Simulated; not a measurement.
# RaTe (Fm-3m, relaxed from a CuPt start): how the settings move a single-point run

Question: which choices in the input matter for RaTe (Fm-3m, relaxed from a CuPt start)?

Computed with an electronic-structure code (reference: DFT PBEsol, scalar-relativistic, plane waves, PAW, unless a step's input says otherwise).

## Step 1: The structure to begin with

The structure is cubic, space group Fm-3m (No. 225). The conventional cell has a = 7.143 Å, b = 7.143 Å, c = 7.143 Å, α = 90.00°, β = 90.00°, γ = 90.00°. Around Ra (site symmetry m-3m) lie 6 Te at 3.57 Å. Te (site symmetry m-3m) is surrounded by 6 Ra at 3.57 Å.

Structure file:

```
Ra Te
1.0
     2.52468    1.45763    4.12622
    -2.52468    1.45763    4.12622
     0.00000   -2.91525    4.12622
Ra Te
1 1
Direct
  0.50000 0.50000 0.50000
  0.00000 0.00000 0.00000
```

## Step 2: The reference run

Contents of input.yaml:

```yaml
crystal:
  lattice:
    - [2.524681545, 1.4576255696, 4.1262170105]
    - [-2.524681545, 1.4576255696, 4.1262170105]
    - [0.0, -2.9152511393, 4.1262170105]
  atoms:
    - { symbol: Ra, position: [0.5, 0.5, 0.5] }
    - { symbol: Te, position: [0.0, 0.0, 0.0] }
basis:
  ecutwfc: 600
  ecutrho_ratio: 5
kpoints:
  mp_grid: { grid: [6, 6, 6] }
  band_path:
    path:
      - [[0.0, 0.0, 0.0], [0.5, 0.5, 0.5], [0.75013846, 0.24986154, 0.5]]
      - [[0.5, -0.24986154, 0.24986154], [0.5, 0.0, 0.0], [0.0, 0.0, 0.0], [0.37493077, -0.37493077, 0.0]]
      - [[0.62506923, 0.0, 0.37493077], [0.5, 0.0, 0.5], [0.0, 0.0, 0.0]]
    npoints: 14
hamiltonian:
  xc: pbesol
scf:
  occupations: { method: gaussian, width: 0.05 }
  n_extra_bands: 11
output:
  forces: true
  stress: true
  eigenvalues: true
  populations: true
  dos: { projected: true, de: 0.02, nscf_kmesh: { grid: [9, 9, 9] } }
  bader: false
  write_density: true
  write_potential: true
  elf: true
  volumetric_format: npy
```

Launch:

```console
dft run input.yaml --threads 4 --pin off --max-ram 4096MiB --backend cpu --events-out ev --progress --plain --runs-dir out
```

Excerpt of the output:

```text
[...]
Basis set: ecut = 600 eV, 3071 PW (Γ), exchange–correlation on 96×96×96 points (8 copies of the dense FFT grid, shifted against one another)
[...]
k-points: 32 of 216
[...]
SCF iter   1: F=—  HF=-22091.533746 eV  |F-HF|=—  |Δ(HF+E_count)|=         —  Δρ=4.08e-2  dr2=3.23e0  ethr=3.10e-3  ⟨swp⟩=8.5  Hψ=5611  notcnv=0  defer=4
preconditioner: auto → none  [insulator: Δε(μ)=0.724 eV  Ē_g=12.587 eV  σ=0.050 eV  W_gap=1.00  n_scr=14 (ndim 8)  ℏωp=14.6 eV  f_vac=0.000  D(μ)=0.00/eV (n_scr^D=0)  ε∞_Penn≈2.3]
SCF iter   2: F=—  HF=-22090.298270 eV  |F-HF|=—  |Δ(HF+E_count)|=    1.24e0  Δρ=1.25e-2  dr2=2.95e-1  ethr=3.10e-3  ⟨swp⟩=4.2  Hψ=2090  notcnv=0  defer=158
[...]
SCF iter   6: F=—  HF=-22090.213364 eV  |F-HF|=—  |Δ(HF+E_count)|=   4.73e-5  Δρ=1.84e-5  dr2=2.80e-7  ethr=3.11e-8  ⟨swp⟩=2.0  Hψ=1275  notcnv=0  defer=158
SCF iter   7: F=-22090.213364 eV  HF=-22090.213364 eV  |F-HF|=3.67e-9  |Δ(HF+E_count)|=   3.93e-8  Δρ=2.08e-6  dr2=5.14e-9  ethr=2.78e-10  ⟨swp⟩=19.5  Hψ=8603  notcnv=0
[...]
SCF converged after 7 iterations
Free energy (F): -22090.213364 eV
[...]
E sigma→0 (E₀):  -22090.213364 eV
Fermi energy:    8.137116 eV
[...]
  P = ⅓ Tr σ = -0.0000 GPa (-0.000 kbar)
[...]
```

Wall time 4.5 s (4 threads of INTEL XEON PLATINUM 8581C at 2.30GHz (Emerald Rapids), shared host); peak memory 0.78 GiB.

## Step 3: Again, with ecutwfc 40.4 Ry, occupations.method tetrahedron_uncorrected, width left to its default

Contents of input.yaml:

```yaml
crystal:
  lattice:
    - [2.524681545008, 1.457625569612, 4.126217010506]
    - [-2.524681545008, 1.457625569612, 4.126217010506]
    - [0.0, -2.915251139274, 4.126217010488]
  atoms:
    - { symbol: Ra, position: [0.5, 0.5, 0.5] }
    - { symbol: Te, position: [0.0, 0.0, 0.0] }
basis:
  ecutwfc: "40.4 Ry"
  ecutrho_ratio: 5
kpoints:
  mp_grid: { grid: [6, 6, 6] }
hamiltonian:
  xc: pbesol
scf:
  occupations: { method: tetrahedron_uncorrected }
output:
  forces: true
  stress: true
```

Launch:

```console
dft run input.yaml --threads 4 --pin off --max-ram 4096MiB --backend cpu --events-out ev --progress --plain --runs-dir out
```

What it wrote (excerpt; [...] marks lines left out):

```text
Warning: RAYON_NUM_THREADS=4 ignored (pool sized by the plan → 4); use --threads N
[...]
Pseudopotentials: kind: paw
Pseudopotential: Ra, paw, valence charge 20, recommended cutoff 540 eV (normal), Ra.paw
Pseudopotential: Te, paw, valence charge 16, recommended cutoff 420 eV (normal), Te.paw
Functional definition: PBEsol
[...]
Crystal: 2 atoms, lattice volume = 91.108 Å³
Basis set: ecut = 549.6700021689576 eV, 2685 PW (Γ), exchange–correlation on 90×90×90 points (8 copies of the dense FFT grid, shifted against one another)
Bands: 22, of which v1, the nominal top of the filled ones, is band 18 counted from 1 (17 counted from 0)
Symmetry: 12 space group operations
Space group: R-3m (ITA 166), of the structure as read, at distance tolerance 4.5e-5 Å
k-points: 32 of 216
[...]
SCF iter   1: F=—  HF=-22091.533068 eV  |F-HF|=—  |Δ(HF+E_count)|=         —  Δρ=4.08e-2  dr2=3.23e0  ethr=3.10e-3  ⟨swp⟩=9.2  Hψ=4231  notcnv=0
[...]
SCF iter   7: F=-22090.213236 eV  HF=-22090.213236 eV  |F-HF|=1.06e-9  |Δ(HF+E_count)|=   3.56e-8  Δρ=2.13e-6  dr2=2.97e-9  ethr=2.78e-10  ⟨swp⟩=5.9  Hψ=2973  notcnv=0
[...]
SCF converged after 7 iterations
Free energy (F): -22090.213236 eV
[...]
E sigma→0 (E₀):  -22090.213236 eV
Fermi energy:    7.282097 eV
[...]
--- Forces (eV/Å), atoms counted from 1 ---
  atom   1  Ra     0.00000000     0.00000000    -0.00000000
  atom   2  Te     0.00000000     0.00000000     0.00000000
[...]
--- Stress (GPa, compression-positive) ---
        0.005409      -0.000000       0.000000
        0.000000       0.005409       0.000000
        0.000000       0.000000      -0.010657
  P = ⅓ Tr σ = 0.0001 GPa (0.001 kbar)
--- Band table (eV; the first three rows and the last of 32) ---
  k-point 0: bands = ["-55.3731", "-55.3731", "-55.3730", "-55.3666", "-55.3666", "-27.4689", "-27.4689", "-27.4602", "-27.4601", "-27.4601", "-21.4371", "-3.1168", "-3.1166", "-3.1166", "-2.1512", "7.2799", "7.2821", "7.2821", "9.6398", "10.5284", "10.5346", "10.5346"]
[...]
```

Run time: 1.1 s. Hardware: 4 threads of INTEL XEON PLATINUM 8581C at 2.30GHz (Emerald Rapids), shared host; peak memory 0.65 GiB.

Changing the cutoff and smearing hardly moves the energy: +0.1 meV/atom.

## Step 4: Changing settings: mp_grid.grid [9, 9, 9], accuracy medium

Contents of input.yaml:

```yaml
crystal:
  lattice:
    - [2.524681545008, 1.457625569612, 4.126217010506]
    - [-2.524681545008, 1.457625569612, 4.126217010506]
    - [0.0, -2.915251139274, 4.126217010488]
  atoms:
    - { symbol: Ra, position: [0.5, 0.5, 0.5] }
    - { symbol: Te, position: [0.0, 0.0, 0.0] }
basis:
  ecutwfc: 600
  ecutrho_ratio: 5
kpoints:
  mp_grid: { grid: [9, 9, 9] }
hamiltonian:
  xc: pbesol
scf:
  occupations: { method: gaussian, width: 0.05 }
output:
  forces: true
  stress: true
accuracy: medium
```

Launch:

```console
dft run input.yaml --threads 4 --pin off --max-ram 4096MiB --backend cpu --events-out ev --progress --plain --runs-dir out
```

What it wrote (excerpt; [...] marks lines left out):

```text
Warning: RAYON_NUM_THREADS=4 ignored (pool sized by the plan → 4); use --threads N
[...]
[... 4 set-up lines as earlier in the session ...]
[...]
Crystal: 2 atoms, lattice volume = 91.108 Å³
Basis set: ecut = 600 eV, 3071 PW (Γ), exchange–correlation on 96×96×96 points (8 copies of the dense FFT grid, shifted against one another)
Bands: 22, of which v1, the nominal top of the filled ones, is band 18 counted from 1 (17 counted from 0)
[... 2 set-up lines as earlier in the session ...]
k-points: 85 of 729
[...]
SCF iter   1: F=—  HF=-22091.535583 eV  |F-HF|=—  |Δ(HF+E_count)|=         —  Δρ=4.08e-2  dr2=3.24e0  ethr=3.10e-3  ⟨swp⟩=8.6  Hψ=10951  notcnv=0
[...]
SCF iter   7: F=-22090.213851 eV  HF=-22090.213851 eV  |F-HF|=9.13e-10  |Δ(HF+E_count)|=   4.26e-8  Δρ=2.13e-6  dr2=2.86e-9  ethr=2.78e-10  ⟨swp⟩=6.0  Hψ=7912  notcnv=0
[...]
SCF converged after 7 iterations
Free energy (F): -22090.213851 eV
[...]
E sigma→0 (E₀):  -22090.213851 eV
Fermi energy:    8.150837 eV
[...]
--- Forces (eV/Å), atoms counted from 1 ---
  atom   1  Ra     0.00000000     0.00000000     0.00000000
  atom   2  Te     0.00000000     0.00000000     0.00000000
[...]
--- Stress (GPa, compression-positive) ---
        0.002292       0.000000       0.000000
       -0.000000       0.002292       0.000000
        0.000000       0.000000      -0.013749
  P = ⅓ Tr σ = -0.0031 GPa (-0.031 kbar)
```

Wall time 2.3 s (4 threads of INTEL XEON PLATINUM 8581C at 2.30GHz (Emerald Rapids), shared host); peak memory 0.8 GiB.

Changing the k-point mesh and accuracy level moves the energy by -0.2 meV/atom, and the gap on the mesh goes from 1.71 to 1.74 eV. A gap read on a mesh depends on which points the mesh holds, so that change can be sampling alone.

## Step 5: Changing settings: occupations.method tetrahedron, width left to its default

Contents of input.yaml:

```yaml
crystal:
  lattice:
    - [2.524681545008, 1.457625569612, 4.126217010506]
    - [-2.524681545008, 1.457625569612, 4.126217010506]
    - [0.0, -2.915251139274, 4.126217010488]
  atoms:
    - { symbol: Ra, position: [0.5, 0.5, 0.5] }
    - { symbol: Te, position: [0.0, 0.0, 0.0] }
basis:
  ecutwfc: 600
  ecutrho_ratio: 5
kpoints:
  mp_grid: { grid: [6, 6, 6] }
hamiltonian:
  xc: pbesol
scf:
  occupations: { method: tetrahedron }
output:
  forces: true
  stress: true
  write_density: true
  write_potential: true
  elf: true
  volumetric_format: npy
```

Launch:

```console
dft run input.yaml --threads 4 --pin off --max-ram 4096MiB --backend cpu --events-out ev --progress --plain --runs-dir out
```

What it wrote (excerpt; [...] marks lines left out):

```text
Warning: output.forces, output.stress, relax.cell or npt_langevin: where a Kohn–Sham band that disperses or a degenerate level is filled in part under the method tetrahedron, the forces or the stress that this run publishes need not agree with its energy (scf.occupations.method in the [...]
Warning: RAYON_NUM_THREADS=4 ignored (pool sized by the plan → 4); use --threads N
[...]
[... 4 set-up lines as earlier in the session ...]
[...]
Crystal: 2 atoms, lattice volume = 91.108 Å³
Basis set: ecut = 600 eV, 3071 PW (Γ), exchange–correlation on 96×96×96 points (8 copies of the dense FFT grid, shifted against one another)
Bands: 22, of which v1, the nominal top of the filled ones, is band 18 counted from 1 (17 counted from 0)
[... 2 set-up lines as earlier in the session ...]
k-points: 32 of 216
[...]
SCF iter   7: F=-22090.213364 eV  HF=-22090.213364 eV  |F-HF|=1.03e-9  |Δ(HF+E_count)|=   3.90e-8  Δρ=2.10e-6  dr2=2.87e-9  ethr=2.78e-10  ⟨swp⟩=10.2  Hψ=5172  notcnv=0
[...]
SCF converged after 7 iterations
Stability not checked: this state was not tested for a lower state beside it, because cold or Methfessel-Paxton smearing, or corrected tetrahedra, fill the levels in a way that the test cannot read (fill_not_monotonic; see scf.lower_state_search)
Free energy (F): -22090.213364 eV
[...]
E sigma→0 (E₀):  -22090.213364 eV
Fermi energy:    7.282096 eV
[...]
--- Forces (eV/Å), atoms counted from 1 ---
  atom   1  Ra     0.00000000     0.00000000    -0.00000000
  atom   2  Te     0.00000000     0.00000000     0.00000000
[...]
--- Stress (GPa, compression-positive) ---
        0.005349      -0.000000       0.000000
       -0.000000       0.005349       0.000000
        0.000000       0.000000      -0.010719
  P = ⅓ Tr σ = -0.0000 GPa (-0.000 kbar)
--- Band table (eV; the first three rows and the last of 32) ---
  k-point 0: bands = ["-55.3731", "-55.3731", "-55.3730", "-55.3666", "-55.3666", "-27.4688", "-27.4688", "-27.4601", "-27.4600", "-27.4600", "-21.4371", "-3.1168", "-3.1166", "-3.1166", "-2.1512", "7.2799", "7.2821", "7.2821", "9.6398", "10.5284", "10.5346", "10.5346"]
[...]
```

It took 1.3 s on 4 threads of INTEL XEON PLATINUM 8581C at 2.30GHz (Emerald Rapids), shared host; peak memory 0.69 GiB.

The changed input (smearing) leaves the energy the same to the digits printed.

## Step 6: Again, with accuracy low

Contents of input.yaml:

```yaml
crystal:
  lattice:
    - [2.524681545008, 1.457625569612, 4.126217010506]
    - [-2.524681545008, 1.457625569612, 4.126217010506]
    - [0.0, -2.915251139274, 4.126217010488]
  atoms:
    - { symbol: Ra, position: [0.5, 0.5, 0.5] }
    - { symbol: Te, position: [0.0, 0.0, 0.0] }
basis:
  ecutwfc: 600
  ecutrho_ratio: 5
kpoints:
  mp_grid: { grid: [6, 6, 6] }
hamiltonian:
  xc: pbesol
scf:
  occupations: { method: gaussian, width: 0.05 }
output:
  forces: true
  stress: true
accuracy: low
```

Launch:

```console
dft run input.yaml --threads 4 --pin off --max-ram 4096MiB --backend cpu --events-out ev --progress --plain --runs-dir out
```

What it wrote (excerpt; [...] marks lines left out):

```text
Warning: RAYON_NUM_THREADS=4 ignored (pool sized by the plan → 4); use --threads N
[...]
[... 4 set-up lines as earlier in the session ...]
[...]
Crystal: 2 atoms, lattice volume = 91.108 Å³
Basis set: ecut = 600 eV, 3071 PW (Γ), exchange–correlation on 96×96×96 points (8 copies of the dense FFT grid, shifted against one another)
Bands: 22, of which v1, the nominal top of the filled ones, is band 18 counted from 1 (17 counted from 0)
[... 2 set-up lines as earlier in the session ...]
k-points: 32 of 216
[...]
SCF iter   1: F=—  HF=-22091.533321 eV  |F-HF|=—  |Δ(HF+E_count)|=         —  Δρ=4.08e-2  dr2=3.23e0  ethr=3.10e-3  ⟨swp⟩=8.8  Hψ=4149  notcnv=0
[...]
SCF iter   7: F=-22090.213364 eV  HF=-22090.213364 eV  |F-HF|=1.31e-9  |Δ(HF+E_count)|=   4.97e-8  Δρ=2.07e-6  dr2=2.96e-9  ethr=2.78e-10  ⟨swp⟩=5.9  Hψ=2997  notcnv=0
[...]
SCF converged after 7 iterations
Free energy (F): -22090.213364 eV
[...]
E sigma→0 (E₀):  -22090.213364 eV
Fermi energy:    8.137113 eV
[...]
--- Forces (eV/Å), atoms counted from 1 ---
  atom   1  Ra     0.00000000     0.00000000     0.00000000
  atom   2  Te     0.00000000     0.00000000     0.00000000
[...]
--- Stress (GPa, compression-positive) ---
        0.005347      -0.000000       0.000000
       -0.000000       0.005347       0.000000
        0.000000       0.000000      -0.010720
  P = ⅓ Tr σ = -0.0000 GPa (-0.000 kbar)
```

Run time: 1.2 s. Hardware: 4 threads of INTEL XEON PLATINUM 8581C at 2.30GHz (Emerald Rapids), shared host; peak memory 0.7 GiB.

The changed input (accuracy level) leaves the energy the same to the digits printed.

## Step 7: Changing settings: mixing.algorithm msr1, mixing.beta 0.5

Contents of input.yaml:

```yaml
crystal:
  lattice:
    - [2.524681545008, 1.457625569612, 4.126217010506]
    - [-2.524681545008, 1.457625569612, 4.126217010506]
    - [0.0, -2.915251139274, 4.126217010488]
  atoms:
    - { symbol: Ra, position: [0.5, 0.5, 0.5] }
    - { symbol: Te, position: [0.0, 0.0, 0.0] }
basis:
  ecutwfc: 600
  ecutrho_ratio: 5
kpoints:
  mp_grid: { grid: [6, 6, 6] }
hamiltonian:
  xc: pbesol
scf:
  occupations: { method: gaussian, width: 0.05 }
  mixing: { algorithm: msr1, beta: 0.5 }
output:
  forces: true
  stress: true
```

Launch:

```console
dft run input.yaml --threads 4 --pin off --max-ram 4096MiB --backend cpu --events-out ev --progress --plain --runs-dir out
```

What it wrote (excerpt; [...] marks lines left out):

```text
Warning: RAYON_NUM_THREADS=4 ignored (pool sized by the plan → 4); use --threads N
[...]
[... 4 set-up lines as earlier in the session ...]
[...]
Crystal: 2 atoms, lattice volume = 91.108 Å³
Basis set: ecut = 600 eV, 3071 PW (Γ), exchange–correlation on 96×96×96 points (8 copies of the dense FFT grid, shifted against one another)
Bands: 22, of which v1, the nominal top of the filled ones, is band 18 counted from 1 (17 counted from 0)
[... 2 set-up lines as earlier in the session ...]
k-points: 32 of 216
[...]
SCF iter   1: F=—  HF=-22091.533321 eV  |F-HF|=—  |Δ(HF+E_count)|=         —  Δρ=4.08e-2  dr2=3.23e0  ethr=3.10e-3  ⟨swp⟩=8.8  Hψ=4149  notcnv=0
[...]
SCF iter   7: F=-22090.213364 eV  HF=-22090.213364 eV  |F-HF|=1.31e-9  |Δ(HF+E_count)|=   4.97e-8  Δρ=2.07e-6  dr2=2.96e-9  ethr=2.78e-10  ⟨swp⟩=5.9  Hψ=2997  notcnv=0
[...]
SCF converged after 7 iterations
Free energy (F): -22090.213364 eV
[...]
E sigma→0 (E₀):  -22090.213364 eV
Fermi energy:    8.137113 eV
[...]
--- Forces (eV/Å), atoms counted from 1 ---
  atom   1  Ra     0.00000000     0.00000000     0.00000000
  atom   2  Te     0.00000000     0.00000000     0.00000000
[...]
--- Stress (GPa, compression-positive) ---
        0.005347      -0.000000       0.000000
       -0.000000       0.005347       0.000000
        0.000000       0.000000      -0.010720
  P = ⅓ Tr σ = -0.0000 GPa (-0.000 kbar)
```

Wall time 1.2 s (4 threads of INTEL XEON PLATINUM 8581C at 2.30GHz (Emerald Rapids), shared host); peak memory 0.71 GiB.

The changed mixing doesn't alter the result here (within 0.5 meV/atom).

## Step 8: Comparison

| run | ending | energy change | pressure (GPa) | gap (eV) | force (eV/Å) | cycles | time |
| --- | --- | --- | --- | --- | --- | --- | --- |
| reference | converged | 0 | 0.0 | 1.71 | 0.00 | 7 | 4.5 s (other work) |
| 1: ecutwfc 40.4 Ry, occupations.method tetrahedron_uncorrected, width left to its default | converged | +0.1 meV/atom (σ→0) | 0.0 | 1.71 | 0.00 | 7 | 1.1 s |
| 2: mp_grid.grid [9, 9, 9], accuracy medium | converged | -0.2 meV/atom | 0.0 | 1.74 | 0.00 | 7 | 2.3 s |
| 3: occupations.method tetrahedron, width left to its default | converged | 0.0 meV/atom (σ→0) | 0.0 | 1.71 | 0.00 | 7 | 1.3 s |
| 4: accuracy low | converged | 0.0 meV/atom | 0.0 | 1.71 | 0.00 | 7 | 1.2 s |
| 5: mixing.algorithm msr1, mixing.beta 0.5 | converged | 0.0 meV/atom | 0.0 | 1.71 | 0.00 | 7 | 1.2 s |

Times don't compare one to one where runs were asked for different outputs or read a saved state (see the inputs); cycles count all SCF loops of a run, searches for a lower state included, where those made up much of it.

Residual by cycle in the longest SCF loop of each run; runs are numbered as in the table. The quantity is the density residual dr2, in eV.

```csv
cycle,reference,run 1,run 2,run 3,run 4,run 5
1,3.23,3.23,3.24,3.23,3.23,3.23
2,0.295,0.301,0.305,0.301,0.301,0.301
3,0.0321,0.0322,0.0325,0.0322,0.0323,0.0323
4,5.5e-4,6.5e-4,6.5e-4,6.5e-4,6.4e-4,6.4e-4
5,1.1e-5,1.2e-5,1.2e-5,1.2e-5,1.2e-5,1.2e-5
6,2.8e-7,1.7e-7,1.7e-7,1.7e-7,1.9e-7,1.9e-7
7,5.1e-9,3.0e-9,2.9e-9,2.9e-9,3.0e-9,3.0e-9
```

What this shows: Among the runs that keep the physical model, «mp_grid.grid [9, 9, 9], accuracy medium» moves the energy most (-0.2 meV/atom). The gap spans 1.71 to 1.74 eV over the reference and the variants of the same charge on sound settings (gaps read on unlike meshes, which can miss the band edges) (4 of 5 variants). Of the variants on the same hardware and with the same outputs the dearest is «mp_grid.grid [9, 9, 9], accuracy medium» (2.3 s), the cheapest «ecutwfc 40.4 Ry, occupations.method tetrahedron_uncorrected, width left to its default» (1.1 s), on a shared host. The sound run leaves out spin-orbit coupling, which matters for gaps with elements this heavy.
